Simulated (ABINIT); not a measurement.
Crystal: PtSe.

```
Pt Se
1.0
     4.29141    0.00000    0.00000
    -2.14571    3.71647    0.00000
     0.00000    0.00000    7.02834
Pt Se
2 2
Direct
  0.66667 0.33333 0.00000
  0.33333 0.66667 0.50000
  0.66667 0.33333 0.62520
  0.33333 0.66667 0.12520
```

The cell comes from a database or a generator and needn't be the stable form of this composition.

| Quantity | Value |
| --- | --- |
| Program | ABINIT 10.8.3 (patched build) |
| Task | relaxation of cell and atoms |
| Functional | PBE |
| Potentials or basis | JTH PAW PBE v2.0 |
| Cutoff | 435 eV |
| k mesh | 5 × 5 × 3 |
| Occupations | fermi-dirac, width 0.05 eV |
| Spin | no spin polarisation |

At the start: pressure -10.7 GPa; volume 28.02 Å³/atom.

Problem. How do energy, volume and symmetry change on relaxing?

Solution. Over 17 steps the energy falls by 202.5 meV/atom and the volume is 22.77 Å³/atom (-18.7 %); space group P6_3mc (No. 186, to 0.05 Å).

The path:
```csv
step,energy change (eV),largest force (eV/Å),pressure (GPa),volume (Å³)
1,0.0000,0.1026,-10.72,112.09
2,-0.2304,0.1150,-9.53,108.46
3,-0.6214,0.0001,7.42,87.61
4,-0.7410,0.1052,-1.74,95.31
5,-0.7513,0.0869,-0.20,93.71
6,-0.7519,0.0792,0.06,93.45
7,-0.7529,0.0637,0.31,93.19
8,-0.7559,0.0190,0.72,92.77
9,-0.7614,0.0582,0.96,92.40
10,-0.7747,0.2703,0.66,91.91
11,-0.7747,0.4967,-0.12,91.52
12,-0.7888,0.2624,-0.16,92.12
13,-0.7983,0.1478,-0.47,92.30
14,-0.8080,0.0053,-0.62,91.98
15,-0.8093,0.0152,-0.39,91.60
16,-0.8100,0.0021,-0.03,91.12
17,-0.8100,0.0000,0.00,91.09
```

Final structure:
```
Pt Se
1.0
     3.83206    0.00000    0.00000
    -1.91603    3.31866    0.00000
     0.00000    0.00000    7.16245
Pt Se
2 2
Cartesian
  1.9160 1.1062 -0.0965
  0.0000 2.2124 3.4847
  1.9160 1.1062 4.5744
  0.0000 2.2124 0.9932
```

Caveat: the volume moved by over 15 %; the atomic spheres overlap.

The PBE cell relaxation behind this (4 atoms in its input) took 8.2 min on one thread of Arm Neoverse V1. The command was `abinit run.abi > log 2>&1`. The host was shared, so the time is rough.
